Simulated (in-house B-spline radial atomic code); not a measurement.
**Es⁷⁷⁺: binding energies from hole states**

Aim: binding energies of the shells of Es⁷⁷⁺, from runs with electrons taken out, set against the orbital energies of the parent.

The numbers are computed with in-house B-spline radial atomic code version 1 (Dirac-Hartree-Fock, average of configuration, Fermi nucleus, basis-set limit), except any that are marked as measured or tabulated.

## (1) The system

| Quantity | Value |
| --- | --- |
| element | einsteinium (Z = 99) |
| charge | +77 |
| electrons | 22 |
| configuration | [Ar] 3d4 |
| Hamiltonian | Dirac-Coulomb |
| nucleus | Fermi, rms radius 5.850 fm |

Outer shells as boxes (Hund's rule):

[Ar] 3d4
```
[Ar] core
3d [↑ ][↑ ][↑ ][↑ ][  ]
```

The boxes draw the filling by Hund's rule, which heavy ions in jj coupling don't follow; these runs average over all states of the configuration.

Settings, as recorded:

```ini
Z = 99
electrons = 22.0
configuration = [Ar] 3d4
hamiltonian = dirac
method = hf
spin_polarised = False
nucleus = fermi
rms_radius = 5.850476623640732
mass_number = 252
atomic_mass = 252.082979173
speed_of_light = 137.035999084
```

This reference run was done before. Its total energy is -27020.587372 hartree, and its levels are (the highest eight at most):

| orbital | occupation | energy (eV) | <r> (bohr) |
| --- | --- | --- | --- |
| 2s1/2 | 2 | -33268.1 | 0.05001 |
| 2p1/2 | 2 | -32397.8 | 0.04006 |
| 2p3/2 | 4 | -26778.0 | 0.05103 |
| 3s1/2 | 2 | -12694.1 | 0.1263 |
| 3p1/2 | 2 | -12327.5 | 0.1177 |
| 3p3/2 | 4 | -10867.3 | 0.1349 |
| 3d3/2 | 1.6 | -10417.4 | 0.1149 |
| 3d5/2 | 2.4 | -10124.8 | 0.1199 |

## (2) The 1s hole

Settings: those of step 1 with these lines changed.

```diff
@@ -1,4 +1,4 @@
 Z = 99
-electrons = 22.0
-configuration = [Ar] 3d4
+electrons = 21.0
+configuration = 1s1 2s2 2p6 3s2 3p6 3d4
 hamiltonian = dirac
```

The program writes no log. Results of the run, from its result record (rounded, main fields):

```text
status: converged
scf [iteration, energy, orbital gradient]:
  - [1, -21567.0593028, 19.7]
  - [2, -21659.676505, 0.886]
  - [3, -21659.9390244, 0.418]
  - [4, -21659.9968892, 0.197]
  - [5, -21660.0131947, 0.0115]
  - [6, -21660.0132556, 3.25e-05]
  - [7, -21660.0132556, 7.95e-07]
energy [hartree]: {"total": -21660.0132556, "kinetic": 28442.4517449, "nuclear": -52302.0320585, "coulomb": 2397.94467998, "exact_exchange": -198.377621984}
breit [hartree]: {"gaunt": 22.02656, "retardation": -2.725903, "frequency_dependence": -0.7310318}
qed [hartree]: {"self_energy": 29.33376, "uehling": -8.029852, "wichmann_kroll": 0.4615643}
recoil [hartree]: 0.03314005
total_with_corrections [hartree]: -21619.6450235
orbitals [hartree, bohr; first row names the columns]:
  - ["name", "occ", "eps", "<r>"]
  - ["1s1/2", 1.0, -5438.0729, 0.012177]
  - ["2s1/2", 2.0, -1246.16, 0.049574]
  - ["2p1/2", 2.0, -1220.6185, 0.039505]
  - ["2p3/2", 4.0, -1006.2858, 0.050508]
  - ["3s1/2", 2.0, -476.91966, 0.12508]
  - ["3p1/2", 2.0, -464.88077, 0.11609]
  - ["3p3/2", 4.0, -409.1109, 0.13337]
  - ["3d3/2", 1.6, -392.66858, 0.11339]
  - ["3d5/2", 2.4, -381.39964, 0.11845]
sum_r [bohr^k]: {"-1": 528.4674, "1": 1.873888, "2": 0.2356723}
energy_minus_base [hartree]: 5360.57412
energy_minus_base_with_corrections [hartree]: 5325.44166
```

It took 0.53 s on 1 thread, shared host.

energy_minus_base is the energy less that of the reference run.

## (3) The 2s hole

Settings: those of step 2 with these lines changed.

```diff
@@ -2,3 +2,3 @@
 electrons = 21.0
-configuration = 1s1 2s2 2p6 3s2 3p6 3d4
+configuration = 1s2 2s1 2p6 3s2 3p6 3d4
 hamiltonian = dirac
```

Main fields:

```text
status: converged
scf [iteration, energy, orbital gradient]:
  - [1, -25722.1017878, 17.7]
  - [2, -25798.2887248, 1.06]
  - [3, -25798.4825604, 0.501]
  - [4, -25798.5255504, 0.237]
  - [5, -25798.5377639, 0.0134]
  - [6, -25798.5378053, 1.86e-05]
  - [7, -25798.5378053, 3.29e-07]
energy [hartree]: {"total": -25798.5378053, "kinetic": 34159.8369487, "nuclear": -62284.4572219, "coulomb": 2577.80987398, "exact_exchange": -251.727406068}
breit [hartree]: {"gaunt": 44.09211, "retardation": -4.238423, "frequency_dependence": -1.416114}
qed [hartree]: {"self_energy": 43.40755, "uehling": -12.23078, "wichmann_kroll": 0.7065246}
recoil [hartree]: 0.03478716
total_with_corrections [hartree]: -25728.1821577
orbitals [hartree, bohr; first row names the columns]:
  - ["name", "occ", "eps", "<r>"]
  - ["1s1/2", 2.0, -5385.9274, 0.012198]
  - ["2s1/2", 1.0, -1239.7888, 0.049958]
  - ["2p1/2", 2.0, -1207.8294, 0.03988]
  - ["2p3/2", 4.0, -999.25559, 0.050808]
  - ["3s1/2", 2.0, -474.99889, 0.12547]
  - ["3p1/2", 2.0, -462.47922, 0.11672]
  - ["3p3/2", 4.0, -407.78434, 0.13381]
  - ["3d3/2", 1.6, -392.19381, 0.11364]
  - ["3d5/2", 2.4, -381.05286, 0.11864]
sum_r [bohr^k]: {"-1": 629.3836, "1": 1.84353, "2": 0.2345145}
energy_minus_base [hartree]: 1222.04957
energy_minus_base_with_corrections [hartree]: 1216.90453
```

It took 0.54 s on 1 thread, shared host.

## (4) The 2p1/2 hole

In configurations, a minus sign after the shell means j = l − 1/2 and a plus sign j = l + 1/2; the count of electrons follows.

Settings: those of step 3 with these lines changed.

```diff
@@ -2,3 +2,3 @@
 electrons = 21.0
-configuration = 1s2 2s1 2p6 3s2 3p6 3d4
+configuration = 1s2 2s2 2p-1 2p+4 3s2 3p6 3d4
 hamiltonian = dirac
```

Main fields:

```text
status: converged
scf [iteration, energy, orbital gradient]:
  - [1, -25751.7909395, 18.4]
  - [2, -25830.4390813, 1.11]
  - [3, -25830.6317065, 0.523]
  - [4, -25830.6745031, 0.247]
  - [5, -25830.6866916, 0.0133]
  - [6, -25830.6867317, 1.96e-05]
  - [7, -25830.6867317, 4.58e-07]
energy [hartree]: {"total": -25830.6867317, "kinetic": 34212.1824729, "nuclear": -62337.5129539, "coulomb": 2547.39851199, "exact_exchange": -252.754762686}
breit [hartree]: {"gaunt": 42.06616, "retardation": -4.082961, "frequency_dependence": -1.411428}
qed [hartree]: {"self_energy": 45.99494, "uehling": -12.95322, "wichmann_kroll": 0.7430273}
recoil [hartree]: 0.03804908
total_with_corrections [hartree]: -25760.2921643
orbitals [hartree, bohr; first row names the columns]:
  - ["name", "occ", "eps", "<r>"]
  - ["1s1/2", 2.0, -5392.2894, 0.012188]
  - ["2s1/2", 2.0, -1239.8151, 0.049809]
  - ["2p1/2", 1.0, -1212.2624, 0.039982]
  - ["2p3/2", 4.0, -1002.0135, 0.050724]
  - ["3s1/2", 2.0, -475.63998, 0.12541]
  - ["3p1/2", 2.0, -462.4457, 0.11658]
  - ["3p3/2", 4.0, -408.19246, 0.13369]
  - ["3d3/2", 1.6, -392.18358, 0.11363]
  - ["3d5/2", 2.4, -381.28436, 0.11853]
sum_r [bohr^k]: {"-1": 629.9366, "1": 1.851866, "2": 0.2351089}
energy_minus_base [hartree]: 1189.90064
energy_minus_base_with_corrections [hartree]: 1184.79452
```

Run time: 0.52 s. Hardware: 1 thread, shared host.

## (5) The 2p3/2 hole

Settings: those of step 4 with these lines changed.

```diff
@@ -2,3 +2,3 @@
 electrons = 21.0
-configuration = 1s2 2s2 2p-1 2p+4 3s2 3p6 3d4
+configuration = 1s2 2s2 2p-2 2p+3 3s2 3p6 3d4
 hamiltonian = dirac
```

Main fields:

```text
status: converged
scf [iteration, energy, orbital gradient]:
  - [1, -25963.1307245, 18.2]
  - [2, -26036.7846298, 0.967]
  - [3, -26036.9654069, 0.457]
  - [4, -26037.0055725, 0.216]
  - [5, -26037.0170076, 0.012]
  - [6, -26037.0170456, 1.64e-05]
  - [7, -26037.0170456, 3.17e-07]
energy [hartree]: {"total": -26037.0170456, "kinetic": 35040.5284082, "nuclear": -63404.0876938, "coulomb": 2584.36670512, "exact_exchange": -257.824465143}
breit [hartree]: {"gaunt": 44.18098, "retardation": -4.066652, "frequency_dependence": -1.079443}
qed [hartree]: {"self_energy": 46.09558, "uehling": -13.11292, "wichmann_kroll": 0.7539954}
recoil [hartree]: 0.03670011
total_with_corrections [hartree]: -25964.2088064
orbitals [hartree, bohr; first row names the columns]:
  - ["name", "occ", "eps", "<r>"]
  - ["1s1/2", 2.0, -5384.5668, 0.012194]
  - ["2s1/2", 2.0, -1237.7556, 0.049862]
  - ["2p1/2", 2.0, -1208.5181, 0.039894]
  - ["2p3/2", 3.0, -1000.3745, 0.050974]
  - ["3s1/2", 2.0, -475.23912, 0.12551]
  - ["3p1/2", 2.0, -462.46332, 0.11672]
  - ["3p3/2", 4.0, -407.62791, 0.13371]
  - ["3d3/2", 1.6, -392.23979, 0.11362]
  - ["3d5/2", 2.4, -380.90423, 0.1187]
sum_r [bohr^k]: {"-1": 640.7125, "1": 1.842801, "2": 0.2344499}
energy_minus_base [hartree]: 983.570326
energy_minus_base_with_corrections [hartree]: 980.877881
```

Wall time 0.53 s (1 thread, shared host).

## (6) The 3s hole

Settings: those of step 5 with these lines changed.

```diff
@@ -2,3 +2,3 @@
 electrons = 21.0
-configuration = 1s2 2s2 2p-2 2p+3 3s2 3p6 3d4
+configuration = 1s2 2s2 2p6 3s1 3p6 3d4
 hamiltonian = dirac
```

Main fields:

```text
status: converged
scf [iteration, energy, orbital gradient]:
  - [1, -26481.723666, 21.0]
  - [2, -26553.9044338, 0.84]
  - [3, -26554.107045, 0.394]
  - [4, -26554.1517077, 0.184]
  - [5, -26554.1642905, 0.012]
  - [6, -26554.1643376, 1.65e-05]
  - [7, -26554.1643376, 2.55e-07]
energy [hartree]: {"total": -26554.1643376, "kinetic": 35392.7470574, "nuclear": -64375.7915361, "coulomb": 2698.94644181, "exact_exchange": -270.066300733}
breit [hartree]: {"gaunt": 46.52434, "retardation": -4.443854, "frequency_dependence": -1.3851}
qed [hartree]: {"self_energy": 45.62427, "uehling": -12.86954, "wichmann_kroll": 0.7412464}
recoil [hartree]: 0.03595805
total_with_corrections [hartree]: -26479.9370226
orbitals [hartree, bohr; first row names the columns]:
  - ["name", "occ", "eps", "<r>"]
  - ["1s1/2", 2.0, -5372.825, 0.012198]
  - ["2s1/2", 2.0, -1231.0509, 0.050013]
  - ["2p1/2", 2.0, -1199.7072, 0.040023]
  - ["2p3/2", 4.0, -992.78842, 0.050984]
  - ["3s1/2", 1.0, -473.48527, 0.12592]
  - ["3p1/2", 2.0, -459.49731, 0.11727]
  - ["3p3/2", 4.0, -405.38389, 0.13446]
  - ["3d3/2", 1.6, -389.76716, 0.11434]
  - ["3d5/2", 2.4, -378.8839, 0.11932]
sum_r [bohr^k]: {"-1": 650.5222, "1": 1.77598, "2": 0.2214463}
energy_minus_base [hartree]: 466.423034
energy_minus_base_with_corrections [hartree]: 465.149665
```

Wall time 0.58 s (1 thread, shared host).

Radial density 4πr²n(r) and radial functions P(r) = rR(r):

| r (bohr) | 4πr²n | 3s1/2 | 3d5/2 |
| --- | --- | --- | --- |
| 0.000892 | 29.13 | 0.6831 | 0.0001 |
| 0.00124 | 43.19 | 0.8216 | 0.0002 |
| 0.00172 | 62.05 | 0.9675 | 0.0004 |
| 0.00240 | 86.26 | 1.1098 | 0.0011 |
| 0.00334 | 113.5 | 1.2175 | 0.0028 |
| 0.00464 | 139.0 | 1.2474 | 0.0069 |
| 0.00646 | 155.4 | 1.1360 | 0.0171 |
| 0.00898 | 156.1 | 0.8095 | 0.0411 |
| 0.0125 | 143.5 | 0.2092 | 0.0964 |
| 0.0174 | 136.0 | -0.6325 | 0.2166 |
| 0.0242 | 152.9 | -1.4917 | 0.4585 |
| 0.0336 | 177.6 | -1.8979 | 0.8938 |
| 0.0467 | 161.7 | -1.2898 | 1.5691 |
| 0.0650 | 112.5 | 0.4774 | 2.3842 |
| 0.0904 | 101.6 | 2.4781 | 2.9624 |
| 0.126 | 98.44 | 3.1493 | 2.7952 |
| 0.175 | 45.07 | 2.0800 | 1.8127 |
| 0.243 | 6.530 | 0.6952 | 0.7012 |
| 0.338 | 0.1996 | 0.0970 | 0.1306 |
| 0.471 | 0.0007220 | 0.0041 | 0.0087 |

Clear maxima of the radial density (full grid of the record): 0.0076, 0.034, 0.11 bohr.

X-ray form factor of the spherical density:

| sinθ/λ (1/Å) | f (electrons) |
| --- | --- |
| 0 | 21.000 |
| 0.1 | 20.984 |
| 0.2 | 20.935 |
| 0.3 | 20.854 |
| 0.4 | 20.741 |
| 0.6 | 20.425 |
| 0.8 | 19.993 |
| 1 | 19.459 |
| 1.4 | 18.138 |
| 1.8 | 16.587 |
| 2.5 | 13.708 |
| 4 | 8.779 |
| 6 | 5.840 |

## (7) The 3p1/2 hole

Settings: those of step 6 with these lines changed.

```diff
@@ -2,3 +2,3 @@
 electrons = 21.0
-configuration = 1s2 2s2 2p6 3s1 3p6 3d4
+configuration = 1s2 2s2 2p6 3s2 3p-1 3p+4 3d4
 hamiltonian = dirac
```

Main fields:

```text
status: converged
scf [iteration, energy, orbital gradient]:
  - [1, -26494.7617532, 18.1]
  - [2, -26567.4051969, 0.87]
  - [3, -26567.6029881, 0.411]
  - [4, -26567.6466794, 0.194]
  - [5, -26567.6590212, 0.0108]
  - [6, -26567.6590662, 1.62e-05]
  - [7, -26567.6590662, 2.6e-07]
energy [hartree]: {"total": -26567.6590662, "kinetic": 35413.5763247, "nuclear": -64398.4463978, "coulomb": 2688.40327028, "exact_exchange": -271.19226335}
breit [hartree]: {"gaunt": 46.05943, "retardation": -4.405664, "frequency_dependence": -1.399732}
qed [hartree]: {"self_energy": 46.25979, "uehling": -13.05019, "wichmann_kroll": 0.7501678}
recoil [hartree]: 0.0369548
total_with_corrections [hartree]: -26493.408308
orbitals [hartree, bohr; first row names the columns]:
  - ["name", "occ", "eps", "<r>"]
  - ["1s1/2", 2.0, -5374.2348, 0.012196]
  - ["2s1/2", 2.0, -1232.0004, 0.049963]
  - ["2p1/2", 2.0, -1199.9709, 0.040056]
  - ["2p3/2", 4.0, -993.47797, 0.05097]
  - ["3s1/2", 2.0, -472.96858, 0.12595]
  - ["3p1/2", 1.0, -460.53484, 0.11717]
  - ["3p3/2", 4.0, -406.00865, 0.13435]
  - ["3d3/2", 1.6, -389.63574, 0.11428]
  - ["3d5/2", 2.4, -379.25004, 0.11925]
sum_r [bohr^k]: {"-1": 650.7554, "1": 1.783861, "2": 0.2233639}
energy_minus_base [hartree]: 452.928305
energy_minus_base_with_corrections [hartree]: 451.67838
```

Wall time 0.53 s (1 thread, shared host).

## (8) The 3p3/2 hole

Settings: those of step 7 with these lines changed.

```diff
@@ -2,3 +2,3 @@
 electrons = 21.0
-configuration = 1s2 2s2 2p6 3s2 3p-1 3p+4 3d4
+configuration = 1s2 2s2 2p6 3s2 3p-2 3p+3 3d4
 hamiltonian = dirac
```

Main fields:

```text
status: converged
scf [iteration, energy, orbital gradient]:
  - [1, -26548.6858261, 20.7]
  - [2, -26621.0273867, 0.791]
  - [3, -26621.2298121, 0.371]
  - [4, -26621.2744611, 0.173]
  - [5, -26621.2870456, 0.0115]
  - [6, -26621.2870926, 1.73e-05]
  - [7, -26621.2870926, 3.11e-07]
energy [hartree]: {"total": -26621.2870926, "kinetic": 35629.0050413, "nuclear": -64684.1250149, "coulomb": 2706.72235062, "exact_exchange": -272.889469618}
breit [hartree]: {"gaunt": 46.54892, "retardation": -4.402646, "frequency_dependence": -1.297496}
qed [hartree]: {"self_energy": 46.29301, "uehling": -13.09774, "wichmann_kroll": 0.7533722}
recoil [hartree]: 0.03646906
total_with_corrections [hartree]: -26546.453205
orbitals [hartree, bohr; first row names the columns]:
  - ["name", "occ", "eps", "<r>"]
  - ["1s1/2", 2.0, -5372.15, 0.012198]
  - ["2s1/2", 2.0, -1230.9657, 0.04998]
  - ["2p1/2", 2.0, -1199.3858, 0.040024]
  - ["2p3/2", 4.0, -992.29495, 0.051031]
  - ["3s1/2", 2.0, -472.51403, 0.126]
  - ["3p1/2", 2.0, -459.66491, 0.1173]
  - ["3p3/2", 3.0, -405.70117, 0.1344]
  - ["3d3/2", 1.6, -389.59662, 0.11439]
  - ["3d5/2", 2.4, -378.52315, 0.11934]
sum_r [bohr^k]: {"-1": 653.6418, "1": 1.767781, "2": 0.218815}
energy_minus_base [hartree]: 399.300279
energy_minus_base_with_corrections [hartree]: 398.633483
```

Wall time 0.53 s (1 thread, shared host).

## (9) The 3d hole

Settings: those of step 8 with these lines changed.

```diff
@@ -2,3 +2,3 @@
 electrons = 21.0
-configuration = 1s2 2s2 2p6 3s2 3p-2 3p+3 3d4
+configuration = 1s2 2s2 2p6 3s2 3p6 3d3
 hamiltonian = dirac
```

Main fields:

```text
status: converged
scf [iteration, energy, orbital gradient]:
  - [1, -26574.1841781, 17.6]
  - [2, -26644.0903332, 0.563]
  - [3, -26644.2523034, 0.267]
  - [4, -26644.2884291, 0.126]
  - [5, -26644.2987725, 0.00716]
  - [6, -26644.2988043, 1.8e-05]
  - [7, -26644.2988043, 1.8e-07]
energy [hartree]: {"total": -26644.2988043, "kinetic": 35668.8265081, "nuclear": -64736.5848232, "coulomb": 2701.35599163, "exact_exchange": -277.896480772}
breit [hartree]: {"gaunt": 46.86406, "retardation": -4.456531, "frequency_dependence": -1.370288}
qed [hartree]: {"self_energy": 46.40635, "uehling": -13.09852, "wichmann_kroll": 0.7535312}
recoil [hartree]: 0.03668381
total_with_corrections [hartree]: -26569.1635197
orbitals [hartree, bohr; first row names the columns]:
  - ["name", "occ", "eps", "<r>"]
  - ["1s1/2", 2.0, -5371.9284, 0.012199]
  - ["2s1/2", 2.0, -1231.6678, 0.049983]
  - ["2p1/2", 2.0, -1199.8146, 0.040032]
  - ["2p3/2", 4.0, -993.09217, 0.050987]
  - ["3s1/2", 2.0, -473.35468, 0.12593]
  - ["3p1/2", 2.0, -460.04829, 0.11725]
  - ["3p3/2", 4.0, -405.94113, 0.13437]
  - ["3d3/2", 1.2, -390.22212, 0.11427]
  - ["3d5/2", 1.8, -379.33994, 0.11923]
sum_r [bohr^k]: {"-1": 654.1716, "1": 1.783942, "2": 0.2235985}
energy_minus_base [hartree]: 376.288567
energy_minus_base_with_corrections [hartree]: 375.923168
```

Run time: 0.51 s. Hardware: 1 thread, shared host.

## (10) What the holes cost

| hole | ΔSCF (eV) | with Breit, QED, recoil (eV) | −ε of the parent (eV) | −ε less ΔSCF (eV) |
| --- | --- | --- | --- | --- |
| 1s | 145868.7 | 144912.7 | 145920.1 | 51.42 |
| 2s | 33253.7 | 33113.7 | 33268.1 | 14.43 |
| 2p1/2 | 32378.8 | 32239.9 | 32397.8 | 18.96 |
| 2p3/2 | 26764.3 | 26691.0 | 26778.0 | 13.67 |
| 3s | 12692.0 | 12657.4 | 12694.1 | 2.06 |
| 3p1/2 | 12324.8 | 12290.8 | 12327.5 | 2.68 |
| 3p3/2 | 10865.5 | 10847.4 | 10867.3 | 1.81 |
| 3d | 10239.3 | 10229.4 | - | - |

**Reading.** Koopmans' values overshoot, as they freeze the orbitals; relaxation lowers the cost by 51.4 eV for 1s and 1.81 eV for 3p3/2. The difference of the 1s and 2p3/2 holes gives a Kα1 line at 118221.6 eV for this charge state (with Breit, QED and recoil). The spin-orbit splitting of the 2p hole is 5548.85 eV with those corrections. A dash stands where an open shell is averaged over j, so that no single parent level belongs to the hole. Values are for the free ion, measured from the vacuum level.
